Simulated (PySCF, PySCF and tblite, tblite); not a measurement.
# C6H12OSe: a path driven as rotation about a bond, and NMR exchange, part 2 of 2

PySCF and tblite. Atoms count from 0. The steps go on from the part before.

## (7) Shieldings, saddle of leg 1: PBE0/pcSseg-1

The job: settings as JSON, then the geometry in Å.

```
{"job": {"kind": "nmr", "xc": "PBE0", "basis": "pcSseg-1", "pop": false}, "charge": 0, "multiplicity": 1}
C     -1.984739    -0.232474    -1.264297
C     -1.047078     0.329959    -0.196376
C     -1.698018     0.215263     1.178969
C      0.318575    -0.370562    -0.286884
C      1.467241     0.580163    -0.648372
O      2.690515    -0.068842    -0.427382
C      2.771551    -0.439569     0.895398
Se     1.018298    -1.283327     1.352315
H     -2.931756     0.302011    -1.253316
H     -1.547958    -0.132672    -2.255669
H     -2.181836    -1.285263    -1.073985
H     -0.888822     1.395120    -0.405985
H     -1.073946     0.676140     1.941377
H     -1.840567    -0.833825     1.438888
H     -2.665741     0.711328     1.179036
H      0.278944    -1.171507    -1.031684
H      1.402293     1.491325    -0.033531
H      1.434038     0.853443    -1.704713
H      3.580825    -1.156262     1.025962
H      2.898180     0.419551     1.570249
```

What it wrote:

```text
coarse grid: 73256 points
cycle   1  E = -2711.5996119987  dE = -7.905e-02  |g| = 8.569e-01  |ddm| = 4.043e+00
cycle   2  E = -2711.5523350260  dE =  4.728e-02  |g| = 8.619e-01  |ddm| = 1.055e+00
cycle   3  E = -2711.6676712152  dE = -1.153e-01  |g| = 2.288e-01  |ddm| = 7.876e-01
cycle   4  E = -2711.6764934862  dE = -8.822e-03  |g| = 4.777e-02  |ddm| = 1.977e-01
cycle   5  E = -2711.6769191492  dE = -4.257e-04  |g| = 1.512e-02  |ddm| = 5.335e-02
cycle   6  E = -2711.6769721295  dE = -5.298e-05  |g| = 3.224e-03  |ddm| = 1.624e-02
cycle   7  E = -2711.6769740536  dE = -1.924e-06  |g| = 1.217e-03  |ddm| = 3.791e-03
final grid: 156000 points
cycle   8  E = -2711.6769923549  dE =  2.926e-07  |g| = 1.753e-03  |ddm| = 3.584e-03
cycle   9  E = -2711.6769913283  dE =  1.027e-06  |g| = 2.671e-03  |ddm| = 4.241e-03
cycle  10  E = -2711.6769931458  dE = -1.817e-06  |g| = 1.841e-04  |ddm| = 2.622e-03
cycle  11  E = -2711.6769931534  dE = -7.657e-09  |g| = 2.787e-05  |ddm| = 1.774e-04
cycle  12  E = -2711.6769931536  dE = -1.100e-10  |g| = 6.673e-06  |ddm| = 2.121e-05
converged SCF energy = -2711.6769931536

GIAO shielding tensors (ppm)
atom      isotropic    diamagn.    paramagn.     s11        s22        s33       span
  0 C      159.151     247.492     -88.341    137.163    155.065    185.227     48.063
  1 C      157.476     244.672     -87.196    149.575    153.311    169.541     19.966
  2 C      156.860     247.177     -90.317    135.150    160.050    175.380     40.230
  3 C      117.261     247.046    -129.785     64.170    137.873    149.740     85.570
  4 C      105.271     248.097    -142.826     58.535     99.626    157.652     99.117
  5 O      236.934     395.688    -158.754    168.795    214.906    327.101    158.305
  6 C      109.008     247.074    -138.066     54.390    105.634    167.000    112.610
  7 Se    1489.465    3000.133   -1510.668    991.685   1332.198   2144.513   1152.828
  8 H       30.673      29.475       1.198     25.942     27.788     38.289     12.346
  9 H       30.540      30.432       0.109     25.707     28.832     37.082     11.376
 10 H       30.765      30.495       0.270     26.947     29.228     36.120      9.173
 11 H       30.389      32.710      -2.321     26.227     29.790     35.152      8.925
 12 H       29.699      30.460      -0.761     24.284     30.258     34.556     10.272
 13 H       30.915      30.953      -0.038     26.270     31.134     35.341      9.070
 14 H       30.739      29.648       1.091     25.686     28.126     38.406     12.721
 15 H       27.863      32.967      -5.104     22.089     27.062     34.438     12.349
 16 H       28.674      31.499      -2.825     23.175     28.882     33.966     10.791
 17 H       27.280      30.301      -3.021     22.140     27.403     32.298     10.158
 18 H       26.358      28.516      -2.158     20.691     24.824     33.559     12.869
 19 H       26.400      29.241      -2.840     19.229     25.338     34.634     15.404
```

It took 35 s on 1 thread of Arm Neoverse V2, shared host; peak memory 1.1 GiB.

This run: HOMO -6.00 eV, LUMO 0.07 eV; dipole 1.68 D.

## (8) Shieldings, end: PBE0/pcSseg-1

The job: settings as JSON, then the geometry in Å.

```
{"job": {"kind": "nmr", "xc": "PBE0", "basis": "pcSseg-1", "pop": false}, "charge": 0, "multiplicity": 1}
C     -2.032685    -0.696056    -1.001620
C     -1.063567     0.357380    -0.469381
C     -1.416966     0.707369     0.972848
C      0.367167    -0.148178    -0.636693
C      1.475294     0.847440    -0.271925
O      2.679494     0.145217    -0.104108
C      2.517313    -0.800498     0.882052
Se     0.815298    -1.755044     0.463538
H     -3.060454    -0.352496    -0.915799
H     -1.828160    -0.919806    -2.046220
H     -1.922141    -1.615458    -0.424107
H     -1.151382     1.263025    -1.084206
H     -0.819287     1.535677     1.345005
H     -1.258493    -0.159385     1.612551
H     -2.463651     0.993446     1.037677
H      0.513655    -0.471095    -1.673489
H      1.221283     1.382211     0.653524
H      1.635086     1.568981    -1.075222
H      3.353468    -1.497438     0.860914
H      2.402572    -0.357846     1.882051
```

What it wrote:

```text
coarse grid: 73256 points
cycle   1  E = -2711.6058029994  dE = -6.525e-02  |g| = 8.585e-01  |ddm| = 4.040e+00
cycle   2  E = -2711.5589594451  dE =  4.684e-02  |g| = 8.620e-01  |ddm| = 1.068e+00
cycle   3  E = -2711.6745158796  dE = -1.156e-01  |g| = 2.273e-01  |ddm| = 7.894e-01
cycle   4  E = -2711.6831471182  dE = -8.631e-03  |g| = 4.901e-02  |ddm| = 1.948e-01
cycle   5  E = -2711.6835992297  dE = -4.521e-04  |g| = 1.491e-02  |ddm| = 5.467e-02
cycle   6  E = -2711.6836501177  dE = -5.089e-05  |g| = 3.276e-03  |ddm| = 1.605e-02
cycle   7  E = -2711.6836520993  dE = -1.982e-06  |g| = 1.198e-03  |ddm| = 3.847e-03
final grid: 156000 points
cycle   8  E = -2711.6835891977  dE =  2.576e-07  |g| = 1.681e-03  |ddm| = 3.795e-03
cycle   9  E = -2711.6835882509  dE =  9.468e-07  |g| = 2.565e-03  |ddm| = 4.087e-03
cycle  10  E = -2711.6835899274  dE = -1.676e-06  |g| = 1.671e-04  |ddm| = 2.503e-03
cycle  11  E = -2711.6835899335  dE = -6.124e-09  |g| = 2.764e-05  |ddm| = 1.623e-04
cycle  12  E = -2711.6835899336  dE = -1.182e-10  |g| = 6.605e-06  |ddm| = 2.119e-05
converged SCF energy = -2711.6835899336

GIAO shielding tensors (ppm)
atom      isotropic    diamagn.    paramagn.     s11        s22        s33       span
  0 C      156.195     247.515     -91.320    138.374    144.481    185.730     47.356
  1 C      156.147     245.283     -89.136    148.998    156.464    162.979     13.981
  2 C      169.664     247.876     -78.212    158.229    164.402    186.362     28.134
  3 C      116.358     249.112    -132.754     61.286    140.594    147.195     85.909
  4 C      108.570     247.343    -138.773     66.207    102.598    156.905     90.699
  5 O      237.733     395.123    -157.390    161.058    220.657    331.483    170.426
  6 C      109.328     247.391    -138.063     55.106    105.643    167.234    112.127
  7 Se    1539.060    3000.403   -1461.343   1101.531   1342.137   2173.512   1071.982
  8 H       30.552      29.426       1.126     25.816     27.477     38.363     12.547
  9 H       30.445      30.119       0.327     26.102     27.719     37.516     11.415
 10 H       30.874      30.630       0.244     25.698     32.054     34.871      9.173
 11 H       29.907      32.139      -2.232     25.780     27.668     36.274     10.493
 12 H       30.813      30.904      -0.091     25.115     29.653     37.671     12.556
 13 H       29.767      30.475      -0.709     23.803     32.063     33.434      9.632
 14 H       31.032      30.040       0.992     26.170     28.465     38.462     12.292
 15 H       27.475      33.005      -5.530     23.090     25.661     33.676     10.586
 16 H       28.415      31.431      -3.016     21.910     29.923     33.411     11.500
 17 H       27.422      29.841      -2.418     22.357     26.852     33.058     10.701
 18 H       26.337      28.535      -2.198     20.647     24.780     33.583     12.936
 19 H       26.521      29.355      -2.834     19.517     25.222     34.825     15.308
```

It took 36 s on 1 thread of Arm Neoverse V2, shared host; peak memory 1.1 GiB.

This run: HOMO -6.04 eV, LUMO 0.03 eV; dipole 1.67 D.

## (9) Barriers, rates and exchange

The job: settings as JSON, then the geometry in Å.

```
{"job": {"smiles": "CC(C)C1COC[Se]1", "charge": 0, "mult": 1, "motion": "rotation", "what": "crowded single bond", "atoms": [1, 3], "drives": [{"terms": [["t", [0, 1, 3, 4], 0.1111111111111111], ["t", [0, 1, 3, 7], 0.1111111111111111], ["t", [0, 1, 3, 15], 0.1111111111111111], ["t", [2, 1, 3, 4], 0.1111111111111111], ["t", [2, 1, 3, 7], 0.1111111111111111], ["t", [2, 1, 3, 15], 0.1111111111111111], ["t", [11, 1, 3, 4], 0.1111111111111111], ["t", [11, 1, 3, 7], 0.1111111111111111], ["t", [11, 1, 3, 15], 0.1111111111111111]], "by": 120, "n": 8}], "study": "path", "level": {"kind": "nmr", "xc": "PBE0", "basis": "pcSseg-1"}, "fields": [250, 300, 500], "first": 4, "seed": 856, "kind": "path"}, "charge": 0, "multiplicity": 1}
C     -1.669661     0.347820    -1.271993
C     -1.016852     0.334582     0.110577
C     -1.982574    -0.245250     1.140506
C      0.272970    -0.476896     0.083643
C      1.329389     0.036165    -0.903672
O      2.591985    -0.449121    -0.529670
C      2.874110    -0.044697     0.754368
Se     1.241952    -0.447623     1.830883
H     -2.620694     0.872935    -1.225321
H     -1.039750     0.847790    -2.003150
H     -1.856298    -0.668826    -1.611582
H     -0.772742     1.364344     0.397345
H     -1.512919    -0.270615     2.125092
H     -2.263527    -1.260362     0.867828
H     -2.883699     0.359847     1.202056
H      0.053983    -1.530047    -0.119572
H      1.329126     1.137363    -0.902790
H      1.141795    -0.328638    -1.914420
H      3.725877    -0.605700     1.135476
H      3.052380     1.037608     0.831361
```

What it wrote:

```text
stationary points (kcal/mol above the start)
  n  kind          group   xTB      DFT    lowest mode
  0  minimum      C1       0.00     0.00      71.4
  1  saddle       C1       3.66     4.99     -58.8
  2  minimum      C1       0.55     0.52      60.0

GFN2-xTB energies: T/K, barrier G, reaction G (kcal/mol), k forward, k back (1/s)
 150.00     3.93     0.49   5.91e+06   3.03e+07
 200.00     4.06     0.49   1.54e+08   5.32e+08
 250.00     4.20     0.50   1.11e+09   3.05e+09
 298.15     4.35     0.52      4e+09   9.57e+09
 350.00     4.53     0.53   1.08e+10   2.34e+10
 400.00     4.71     0.55   2.23e+10   4.48e+10
 500.00     5.08     0.59   6.24e+10   1.13e+11

PBE0/pcSseg-1 + D3(BJ) energies: T/K, barrier G, reaction G (kcal/mol), k forward, k back (1/s)
 150.00     5.25     0.46   7.03e+04   3.28e+05
 200.00     5.38     0.47   5.54e+06   1.78e+07
 250.00     5.52     0.48   7.74e+07   2.02e+08
 298.15     5.68     0.49    4.3e+08   9.81e+08
 350.00     5.85     0.51   1.62e+09   3.36e+09
 400.00     6.03     0.52   4.24e+09    8.2e+09
 500.00     6.41     0.56   1.65e+10   2.92e+10
```

Barriers by level (kcal/mol; entropies in cal/(mol K)). Zero-point and thermal terms come from xTB in every row. ΔG‡ leaves symmetry out; the rate counts one path; effective ΔG‡, where given, is the barrier that would give that rate by Eyring's equation alone:

```csv
level,ΔE‡,with zero-point,ΔH‡,ΔS‡,ΔG‡ (298 K),ΔE of reaction,k at 298 K (1/s),effective ΔG‡
GFN2-xTB,3.66,3.71,3.13,-4.1,4.35,0.55,4e+09,4.35
PBE0/pcSseg-1 + D3(BJ),4.98,5.03,4.45,-4.1,5.68,0.52,4.3e+08,5.68
```

Sites that the driver pairs across this motion, and where their lines would merge (no couplings; faster rotations or exchange between molecules can average them sooner):

```
nucleus        sites: shielding (ppm)  proton frequency (MHz)  spread (Hz)  coalescence (K)  lines at 298 K
   77Se    Se7: 1423; Se7 (end): 1539                     500        11147              129               –
    13C    C2: 156.2; C2 (end): 169.7                     500         1690              117               –
    13C    C1: 148.5; C1 (end): 156.1                     500          961              114               –
    13C    C0: 163.7; C0 (end): 156.2                     500          940              114               –
    17O    O5: 232.3; O5 (end): 237.7                     500          371              109               –
     1H  H15: 28.12; H15 (end): 27.48                     500          325              108               –
    13C    C4: 106.3; C4 (end): 108.6                     500          289              108               –
    13C    C3: 117.3; C3 (end): 116.4                     500          120              103               –
```

Rows that set an atom against itself at the end compare its shielding in the two forms.

Lines of quadrupolar nuclei are broad, so their coalescence could hardly be seen.

## (10) What came out

The summary covers parts 1 to 2.

| quantity | value |
| --- | --- |
| barrier (PBE0/pcSseg-1 + D3(BJ)) | ΔE‡ 5.0, ΔG‡(298 K) 5.7 kcal/mol |
| barrier (GFN2-xTB) | ΔE‡ 3.7 kcal/mol |
| rate at 298 K | 4.3e+08 s⁻¹ |
| end of the path | 0.5 kcal/mol from the start |

**Reading.** DFT puts the top 5.0 kcal/mol above the start (xTB: 3.7); the rate from the DFT barrier is 4.3e+08 s⁻¹ at 298 K. An error of 1.4 kcal/mol changes that rate tenfold.
